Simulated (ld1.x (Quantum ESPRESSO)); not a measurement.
# Pseudopotential generation for silver: ultrasoft, PBE

Do these settings give a usable potential? It is generated, then checked for transferability, scattering, ghosts and hardness.

Method: ld1.x (Quantum ESPRESSO) 7.5, PBE, scalar-relativistic.

**1. The atom and the settings**

Typed settings, in words:

```
element                 : silver (Ag, Z = 47)
type                    : ultrasoft
frozen core             : [Kr]
valence charge          : 11
reference configuration : 4d10 5s1 5p0
partial waves           : 5s (bound): rcut 1.85, rcutus 2.15 bohr; 5s channel at 1.45 Ry: rcut 1.85, rcutus 2.15 bohr; 5p (bound, empty): rcut 3.55, rcutus 4.60 bohr; 5p channel at 0.4 Ry: rcut 3.55, rcutus 4.60 bohr; 4d (bound): rcut 1.35, rcutus 1.65 bohr; 4d channel at 0.7 Ry: rcut 1.35, rcutus 1.65 bohr
local potential         : all-electron potential smoothed inside 1.55 bohr (lloc = -1)
core correction         : Bessel-smoothed model core inside 1.30 bohr
augmentation charge     : built from norm-conserving waves at rcut, not smoothed further
```

An earlier all-electron run gives the scale for the radii.

All-electron outer shells of the reference configuration (PBE, scalar-relativistic, ld1.x):

```
shell  level (eV)  outermost node (bohr)  outermost maximum (bohr)
   4s      -95.05                   0.44                      0.82
   4p      -58.57                   0.44                      0.87
   4d       -7.44                   0.43                      1.04
   5s       -4.40                   1.11                      2.49
   5p       -0.74                   1.25                      3.86
```

**2. Generating the potential**

Contents of Ag.in:

```
 &input
   title='Ag', zed=47., rel=1, dft='PBE', iswitch=3,
   config='[Kr] 4d10 5s1 5p0',
   nld=3, rlderiv=5.00, eminld=-3.0, emaxld=5.0, deld=0.02
 /
 &inputp
   pseudotype=3, tm=.true., lloc=-1, rcloc=1.55,
   nlcc=.true., new_core_ps=.true., rcore=1.30,
   file_pseudopw='Ag.UPF', file_wfcaegen='ae.wfc', file_wfcncgen='nc.wfc', file_beta='beta', file_chi='chi', file_wfcusgen='us.wfc'
 /
6
5S  1  0   1.00   0.00  1.85  2.15  0.0
5S  1  0   0.00   1.45  1.85  2.15  0.0
5P  2  1   0.00   0.00  3.55  4.60  0.0
5P  2  1   0.00   0.40  3.55  4.60  0.0
4D  3  2  10.00   0.00  1.35  1.65  0.0
4D  3  2   0.00   0.70  1.35  1.65  0.0
 &test
   configts(1)='4d10 5s1 5p0'
 /
```

Launch:

```sh
ld1.x < Ag.in > Ag.out
```

What the program wrote to Ag.out (without the banner and most projector matrices):

```text
     Program LD1 v.7.5
     --------------------------- All-electron run ----------------------------

     Ag
     scalar relativistic calculation

     atomic number is 47.00
     dft =PBE   lsd =0 sic =0 latt =0  beta=0.20 tr2=1.0E-14
     Exchange-correlation= PBE
                           (   1   4   3   4   0   0   0)
     mesh =1237 r(mesh) =  99.46963 a.u. xmin = -7.00 dx = 0.01250
     1 Ry =  13.60569312 eV, c = 137.03599908

     n l     nl                  e(Ry)          e(Ha)          e(eV)
     1 0     1S 1( 2.00)     -1861.7536      -930.8768    -25330.4483
     2 0     2S 1( 2.00)      -274.1154      -137.0577     -3729.5296
     2 1     2P 1( 6.00)      -245.8688      -122.9344     -3345.2153
     3 0     3S 1( 2.00)       -50.2523       -25.1262      -683.7174
     3 1     3P 1( 6.00)       -40.9750       -20.4875      -557.4932
     4 0     4S 1( 2.00)        -6.9861        -3.4931       -95.0511
     4 1     4P 1( 6.00)        -4.3046        -2.1523       -58.5668
     3 2     3D 1(10.00)       -26.3476       -13.1738      -358.4778
     4 2     4D 1(10.00)        -0.5471        -0.2735        -7.4433
     5 0     5S 1( 1.00)        -0.3237        -0.1619        -4.4046
     5 1     5P 1( 0.00)        -0.0541        -0.0271        -0.7367

     final scf error:  5.8E-15 reached in  29 iterations

     Etot =  -10632.075544 Ry,   -5316.037772 Ha, -144656.757108 eV

     Ekin =   11045.682223 Ry,    5522.841111 Ha,  150284.162659 eV
     Encl =  -25700.050737 Ry,  -12850.025369 Ha, -349667.003579 eV
     Eh   =    4320.465290 Ry,    2160.232645 Ha,   58782.924888 eV
     Exc  =    -298.172319 Ry,    -149.086160 Ha,   -4056.841075 eV

     normalization and overlap integrals

     s(1S/1S) =  1.000000  <r> =   0.0311  <r2> =    0.0013  r(max) =   0.0202
     s(2S/2S) =  1.000000  <r> =   0.1349  <r2> =    0.0215  r(max) =   0.1136
     s(2P/2P) =  1.000000  <r> =   0.1177  <r2> =    0.0169  r(max) =   0.0907
     s(3S/3S) =  1.000000  <r> =   0.3685  <r2> =    0.1553  r(max) =   0.3328
     s(3P/3P) =  1.000000  <r> =   0.3676  <r2> =    0.1569  r(max) =   0.3246
     s(4S/4S) =  1.000000  <r> =   0.9120  <r2> =    0.9431  r(max) =   0.8186
     s(4P/4P) =  1.000000  <r> =   1.0010  <r2> =    1.1499  r(max) =   0.8714
     s(3D/3D) =  1.000000  <r> =   0.3458  <r2> =    0.1425  r(max) =   0.2725
     s(4D/4D) =  1.000000  <r> =   1.4179  <r2> =    2.5077  r(max) =   1.0381
     s(5S/5S) =  1.000000  <r> =   3.1661  <r2> =   11.7172  r(max) =   2.4902
     s(5P/5P) =  1.000000  <r> =   5.3534  <r2> =   35.0967  r(max) =   3.8569

     ------------------------ End of All-electron run ------------------------

     --------------------- Generating US pseudopotential ---------------------

      Generating local potential from pseudized AE potential:
      Matching radius rcloc =   1.5500

      Local pseudo, rcloc= 1.568 Estimated cut-off energy=    10.36 Ry

      Computing core charge for nlcc:

       r > 1.32 : true rho core
      Core charge pseudized with two Bessel functions
      Integrated core pseudo-charge :  11.72

      Wfc   5S  rcut= 1.868  Using Troullier-Martins method
      Wfc-us  5S rcutus= 2.170  Estimated cut-off energy=     8.98 Ry

      Wfc   5S  rcut= 1.868  Using Troullier-Martins method
      Wfc-us  5S rcutus= 2.170  Estimated cut-off energy=    11.58 Ry

      Wfc   5P  rcut= 3.578  Using Troullier-Martins method
      Wfc-us  5P rcutus= 4.594  Estimated cut-off energy=     3.61 Ry

      Wfc   5P  rcut= 3.578  Using Troullier-Martins method
      Wfc-us  5P rcutus= 4.594  Estimated cut-off energy=     6.01 Ry

      Wfc   4D  rcut= 1.350  Using Troullier-Martins method
      Wfc-us  4D rcutus= 1.648  Estimated cut-off energy=    42.67 Ry

      Wfc   4D  rcut= 1.350  Using Troullier-Martins method
      Wfc-us  4D rcutus= 1.648  Estimated cut-off energy=    51.77 Ry

     ------------------- End of pseudopotential generation -------------------

     [... the all-electron block is printed once more ...]


     Computing logarithmic derivative in   4.98345
     Computing logarithmic derivative in   4.98345
     Computing the partial wave expansion
     R is outside the sphere for l=    0 j= 0.00
     R is outside the sphere for l=    0 j= 0.00
     R is outside the sphere for l=    1 j= 0.00
     R is outside the sphere for l=    1 j= 0.00
     R is outside the sphere for l=    2 j= 0.00
     R is outside the sphere for l=    2 j= 0.00

     ---------------------- Testing the pseudopotential ----------------------

     Ag
     scalar relativistic calculation

     atomic number is 47.00   valence charge is 11.00
     dft =PBE   lsd =0 sic =0 latt =0  beta=0.20 tr2=1.0E-14
     mesh =1237 r(mesh) =  99.46963 xmin = -7.00 dx = 0.01250

     n l     nl             e AE (Ry)        e PS (Ry)    De AE-PS (Ry)
     3 2     4D   1(10.00)       -0.54707       -0.54707        0.00000
     1 0     5S   1( 1.00)       -0.32373       -0.32374        0.00000
     2 1     5P   1( 0.00)       -0.05415       -0.05415        0.00000

     eps = 4.9E-16  iter =  4

     Etot =  -10632.075544 Ry,   -5316.037772 Ha, -144656.757108 eV
     Etotps =   -97.319878 Ry,     -48.659939 Ha,   -1324.104391 eV

     Ekin =      45.857364 Ry,      22.928682 Ha,     623.921218 eV
     Encl =    -186.248289 Ry,     -93.124144 Ha,   -2534.037061 eV
     Ehrt =      71.839562 Ry,      35.919781 Ha,     977.427033 eV
     Ecxc =     -38.448590 Ry,     -19.224295 Ha,    -523.119710 eV
     (Ecc =     -21.519644 Ry,     -10.759822 Ha,    -292.789677 eV)
     Epseu=       9.680075 Ry,       4.840037 Ha,     131.704128 eV

     ---------------------- End of pseudopotential test ----------------------
```

Run time: 1.5 s. Hardware: 1 thread of Neoverse-V2, shared host. (Generation and the later configuration tests together.)

All-electron and pseudo partial waves u(r) = r·R(r), from the program's wave files:

```
r (bohr)    5p AE   5p PS
   0.230   0.0816  0.0055
   0.460  -0.0208  0.0216
   0.690  -0.1384  0.0473
   0.920  -0.1253  0.0812
   1.150  -0.0440  0.1212
   1.380   0.0525  0.1652
   1.610   0.1416  0.2107
   1.840   0.2167  0.2556
   2.070   0.2774  0.2978
   2.300   0.3252  0.3356
   2.530   0.3621  0.3679
   2.760   0.3899  0.3939
   2.990   0.4100  0.4136
   3.220   0.4238  0.4272
   3.450   0.4325  0.4353
   3.680   0.4369  0.4389
   3.910   0.4378  0.4389
   4.140   0.4358  0.4363
   4.370   0.4315  0.4316
   4.600   0.4253  0.4253
   4.830   0.4175  0.4175
   5.060   0.4085  0.4085
   5.290   0.3983  0.3983
   5.520   0.3874  0.3874
   5.750   0.3757  0.3757
   5.980   0.3635  0.3635
```

**3. Transferability test**

Contents of Ag.test.in:

```
 &input
   title='Ag', zed=47., rel=1, dft='PBE', iswitch=2,
   config='[Kr] 4d10 5s1 5p0'
 /
 &test
   file_pseudo='Ag.UPF', nconf=8,
   configts(1)='4d10 5s1 5p0',
   configts(2)='4d10 5s0 5p0',
   configts(3)='4d9 5s0 5p0',
   configts(4)='4d8 5s0 5p0',
   configts(5)='4d7 5s0 5p0',
   configts(6)='4d10 5s0.5 5p0',
   configts(7)='4d9 5s2 5p0',
   configts(8)='4d10 5s0 5p1'
 /
```

Launch:

```sh
ld1.x < Ag.test.in > Ag.test.out
```

Ag.test.out, the pseudopotential blocks, each with the warnings that came before it:

```text
     ---------------------- Testing the pseudopotential ----------------------

     Ag
     scalar relativistic calculation

     atomic number is 47.00   valence charge is 11.00
     dft =PBE   lsd =0 sic =0 latt =0  beta=0.20 tr2=1.0E-14
     mesh =1237 r(mesh) =  99.46963 xmin = -7.00 dx = 0.01250

     n l     nl             e AE (Ry)        e PS (Ry)    De AE-PS (Ry)
     3 2     4D   1(10.00)       -0.54707       -0.54707        0.00000
     1 0     5S   1( 1.00)       -0.32373       -0.32374        0.00000
     2 1     5P   1( 0.00)       -0.05415       -0.05415        0.00000

     eps = 4.9E-16  iter =  4

     Etot =  -10632.075544 Ry,   -5316.037772 Ha, -144656.757108 eV
     Etotps =   -97.319878 Ry,     -48.659939 Ha,   -1324.104391 eV

     Ekin =      45.857364 Ry,      22.928682 Ha,     623.921218 eV
     Encl =    -186.248289 Ry,     -93.124144 Ha,   -2534.037061 eV
     Ehrt =      71.839562 Ry,      35.919781 Ha,     977.427033 eV
     Ecxc =     -38.448590 Ry,     -19.224295 Ha,    -523.119710 eV
     (Ecc =     -21.519644 Ry,     -10.759822 Ha,    -292.789677 eV)
     Epseu=       9.680075 Ry,       4.840037 Ha,     131.704128 eV

     ---------------------- End of pseudopotential test ----------------------

     Warning: n=2, l=1 expected 0 nodes, found 1
     ---------------------- Testing the pseudopotential ----------------------

     Ag
     [...]
     n l     nl             e AE (Ry)        e PS (Ry)    De AE-PS (Ry)
     3 2     4D   1(10.00)       -1.14941       -1.14816       -0.00125
     1 0     5S   1( 0.00)       -0.82952       -0.83102        0.00150
     2 1     5P   1( 0.00)       -0.46274       -0.46274        0.00000

     eps = 5.8E-15  iter = 10

     Etot =  -10631.505396 Ry,   -5315.752698 Ha, -144648.999851 eV
     Etotps =   -96.748996 Ry,     -48.374498 Ha,   -1316.337154 eV
     dEtot_ae =       0.570148 Ry
     dEtot_ps =       0.570881 Ry,   Delta E=      -0.000734 Ry

     [...]
     ---------------------- End of pseudopotential test ----------------------

     ---------------------- Testing the pseudopotential ----------------------

     Ag
     [...]
     n l     nl             e AE (Ry)        e PS (Ry)    De AE-PS (Ry)
     3 2     4D   1( 9.00)       -2.12347       -2.13143        0.00796  !
     1 0     5S   1( 0.00)       -1.52825       -1.52901        0.00077
     2 1     5P   1( 0.00)       -1.05448       -1.05448        0.00000

     eps = 5.0E-16  iter =  7

     Etot =  -10629.880051 Ry,   -5314.940025 Ha, -144626.885902 eV
     Etotps =   -95.121040 Ry,     -47.560520 Ha,   -1294.187681 eV
     dEtot_ae =       2.195493 Ry
     dEtot_ps =       2.198838 Ry,   Delta E=      -0.003345 Ry

     [...]
     ---------------------- End of pseudopotential test ----------------------

     ---------------------- Testing the pseudopotential ----------------------

     Ag
     [...]
     n l     nl             e AE (Ry)        e PS (Ry)    De AE-PS (Ry)
     3 2     4D   1( 8.00)       -3.21492       -3.24370        0.02879  !
     1 0     5S   1( 0.00)       -2.31048       -2.31183        0.00136
     2 1     5P   1( 0.00)       -1.74292       -1.74292        0.00000

     eps = 1.0E-15  iter =  7

     Etot =  -10627.219911 Ry,   -5313.609956 Ha, -144590.692866 eV
     Etotps =   -92.443255 Ry,     -46.221627 Ha,   -1257.754555 eV
     dEtot_ae =       4.855632 Ry
     dEtot_ps =       4.876623 Ry,   Delta E=      -0.020991 Ry

     [...]
     ---------------------- End of pseudopotential test ----------------------

     ---------------------- Testing the pseudopotential ----------------------

     Ag
     [...]
     n l     nl             e AE (Ry)        e PS (Ry)    De AE-PS (Ry)
     3 2     4D   1( 7.00)       -4.40306       -4.46538        0.06232  !
     1 0     5S   1( 0.00)       -3.16250       -3.16577        0.00327
     2 1     5P   1( 0.00)       -2.50954       -2.50954        0.00000

     eps = 5.9E-16  iter =  7

     Etot =  -10623.418864 Ry,   -5311.709432 Ha, -144538.976976 eV
     Etotps =   -88.597194 Ry,     -44.298597 Ha,   -1205.426230 eV
     dEtot_ae =       8.656680 Ry
     dEtot_ps =       8.722684 Ry,   Delta E=      -0.066004 Ry

     [...]
     ---------------------- End of pseudopotential test ----------------------

     ---------------------- Testing the pseudopotential ----------------------

     Ag
     [...]
     n l     nl             e AE (Ry)        e PS (Ry)    De AE-PS (Ry)
     3 2     4D   1(10.00)       -0.83550       -0.83485       -0.00065
     1 0     5S   1( 0.50)       -0.56705       -0.56762        0.00057
     2 1     5P   1( 0.00)       -0.24582       -0.24621        0.00039

     eps = 5.0E-16  iter =  7

     Etot =  -10631.853820 Ry,   -5315.926910 Ha, -144653.740400 eV
     Etotps =   -97.097980 Ry,     -48.548990 Ha,   -1321.085324 eV
     dEtot_ae =       0.221724 Ry
     dEtot_ps =       0.221897 Ry,   Delta E=      -0.000173 Ry

     [...]
     ---------------------- End of pseudopotential test ----------------------

     ---------------------- Testing the pseudopotential ----------------------

     Ag
     [...]
     n l     nl             e AE (Ry)        e PS (Ry)    De AE-PS (Ry)
     3 2     4D   1( 9.00)       -0.78718       -0.79691        0.00973  !
     1 0     5S   1( 2.00)       -0.40805       -0.40637       -0.00169
     2 1     5P   1( 0.00)       -0.09034       -0.09034        0.00000

     eps = 8.5E-17  iter =  9

     Etot =  -10631.775891 Ry,   -5315.887945 Ha, -144652.680124 eV
     Etotps =   -97.015247 Ry,     -48.507623 Ha,   -1319.959678 eV
     dEtot_ae =       0.299653 Ry
     dEtot_ps =       0.304631 Ry,   Delta E=      -0.004978 Ry

     [...]
     ---------------------- End of pseudopotential test ----------------------

     BEWARE! Errors in PS-KS equations
     ---------------------- Testing the pseudopotential ----------------------

     Ag
     [...]
     n l     nl             e AE (Ry)        e PS (Ry)    De AE-PS (Ry)
     3 2     4D   1(10.00)       -0.69327       -1.14816        0.45490  !
     1 0     5S   1( 0.00)       -0.42303       -0.54993        0.12691  !
     2 1     5P   1( 1.00)       -0.12424       -0.12424        0.00000

     eps = 7.6E-15  iter = 31

     Etot =  -10631.791410 Ry,   -5315.895705 Ha, -144652.891267 eV
     Etotps =   -96.873241 Ry,     -48.436620 Ha,   -1318.027583 eV
     dEtot_ae =       0.284134 Ry
     dEtot_ps =       0.446637 Ry,   Delta E=      -0.162503 Ry

     [...]
     ---------------------- End of pseudopotential test ----------------------
```

1 test gave no usable energy difference (4d10 5s0 5p1).

Excitation and ionisation energies from 4d10 5s1 5p0, with the error of the potential. A star marks tests that logged a warning.

```csv
valence configuration,charge,ΔE all-electron (eV),error AE − PS (meV)
4d10 5s0 5p0 *,+1,7.757,-10.0
4d9 5s0 5p0,+2,29.871,-46
4d8 5s0 5p0,+3,66.064,-286
4d7 5s0 5p0,+4,117.780,-898
4d10 5s0.5 5p0,+0.5,3.017,-2.4
4d9 5s2 5p0,0,4.077,-68
```

**4. Does it scatter like the atom?**

Taken from the files of the generation run. The phase is arctan(r·u′/u) with u = r·R, unwrapped, with energies in Ry. A pole is an energy at which the radial function vanishes at the test radius. The pseudo phase is shifted by a multiple of π to meet the all-electron one at the reference energy. Levels narrower than the energy grid can be missing from the poles. Where the grid stepped over a known ghost or core level, its pole and its step of π were put in at the level's energy. The last column is the largest difference on the grid between −1 and +1 Ry.

```tsv
channel	radius (bohr)	reference (Ry)	poles AE	poles PS	window around the reference with phases within 0.05 rad (Ry)	largest difference near zero (rad)
s	4.98	-0.32	-0.21, 1.56, 4.46	-0.21, 1.56, 4.50	below 2.8	0.002
p	4.98	-0.05	0.25, 2.11	-0.14, 0.25, 2.23	-0.1 to 1.0	3.141
d	4.98	-0.55	-0.55, 1.03, 3.19	-0.55, 1.03, 3.19	the whole range	0.000
```

Phases (rad) along the scan:

```csv
E (Ry),p AE,p PS,d AE,d PS
-3.00,1.453,4.595,1.457,1.457
-2.52,1.442,4.583,1.447,1.447
-2.04,1.427,4.568,1.433,1.433
-1.56,1.404,4.546,1.415,1.415
-1.08,1.366,4.508,1.385,1.385
-0.60,1.278,4.419,1.302,1.302
-0.12,0.352,0.354,-1.932,-1.932
0.36,-1.649,-1.649,-3.207,-3.207
0.84,-2.101,-2.096,-4.620,-4.620
1.32,-4.385,-4.364,-4.814,-4.815
1.80,-4.649,-4.635,-5.210,-5.210
2.28,-4.740,-4.720,-7.559,-7.559
2.76,-4.829,-4.782,-7.783,-7.783
3.24,-5.107,-4.868,-7.860,-7.860
3.72,-7.465,-5.149,-7.926,-7.926
4.20,-7.745,-7.296,-8.054,-8.054
4.68,-7.816,-7.692,-9.800,-9.806
```

**5. Cutoff and ghost test in a Bessel basis**

This step uses the generator's waves and projectors in a separate script. Basis: spherical Bessel functions vanishing at 20 bohr, q² up to the cutoff; potential fixed at the reference.

All-electron valence levels (Ry): 5s -0.3237, 5p -0.0541, 4d -0.5471. The lowest levels of each channel (Ry) by cutoff; the last column sums, over occupied levels, occupation times the distance from the level at 400 Ry. A positive value at high cutoff is not a bound level.

| cutoff (Ry) | s #1 | s #2 | p #1 | p #2 | d #1 | f #1 | Σ f·Δε (mRy) |
| --- | --- | --- | --- | --- | --- | --- | --- |
| 8 | -0.3234 | -0.0698 | -0.0541 | 0.0556 | 0.0561 | 0.1106 | 6032.2 |
| 15 | -6.0722 | -0.3236 | -0.0541 | 0.0556 | -0.1040 | 0.1106 | 4431.4 |
| 25 | -7.9690 | -0.3237 | -0.0541 | 0.0556 | -0.4734 | 0.1106 | 736.5 |
| 40 | -8.2771 | -0.3237 | -0.1001 | -0.0541 | -0.5463 | 0.1106 | 8.0 |
| 45 | -8.2881 | -0.3237 | -0.1219 | -0.0541 | -0.5464 | 0.1106 | 7.0 |
| 60 | -8.2976 | -0.3237 | -0.1336 | -0.0541 | -0.5469 | 0.1106 | 2.1 |
| 70 | -8.2980 | -0.3237 | -0.1347 | -0.0541 | -0.5470 | 0.1106 | 0.8 |
| 90 | -8.2981 | -0.3237 | -0.1350 | -0.0541 | -0.5471 | 0.1106 | 0.5 |
| 400 | -8.2981 | -0.3237 | -0.1350 | -0.0541 | -0.5471 | 0.1106 | 0.0 |

The sum stays within 10 mRy from 40 Ry and within 1 mRy from 70 Ry. The sum leaves out empty levels, which can need more. Ghost test: ghost states, bound below the all-electron valence or empty levels of the same l: s at -112.9 eV, p at -1.84 eV.

**6. What came out**

| quantity | value |
| --- | --- |
| cutoffs for 10 and 1 mRy, occupied levels | 40 Ry and 70 Ry |
| bound ghosts | s at -112.90 eV, p at -1.84 eV |
| largest test error (AE − PS) | -898 meV, for 4d7 5s0 5p0 (1 test unsolved) |
| largest phase difference near zero energy, channels read | 3.141 rad |
| lowest eigenvalue of the overlap (Bessel basis) | 0.229 (p) |

In words: It has a bound ghost (s, p), a state that the atom doesn't have, and that rules the file out. The worst unpolarised test, 4d7 5s0 5p0, is off by 898 meV on 117.8 eV; by total energies transferability rates as poor. That test lies far up in energy; among those under 40 eV, nearer to bonding, the largest error is 68 meV. Of the tests 1 gave no usable energy difference, which is a warning in itself. The potential is of middling hardness: the looser tolerance needs 40 Ry. The slowest occupied level is 4d: taken alone it needs 40 Ry to come within 1 mRy, against 8 Ry for 5s. Of the channels read, p scatters worst near zero energy, by up to 3.14 rad. A step near π is an extra or missing state, not a misfit of shape. All of this concerns the isolated atom, not yet a solid.
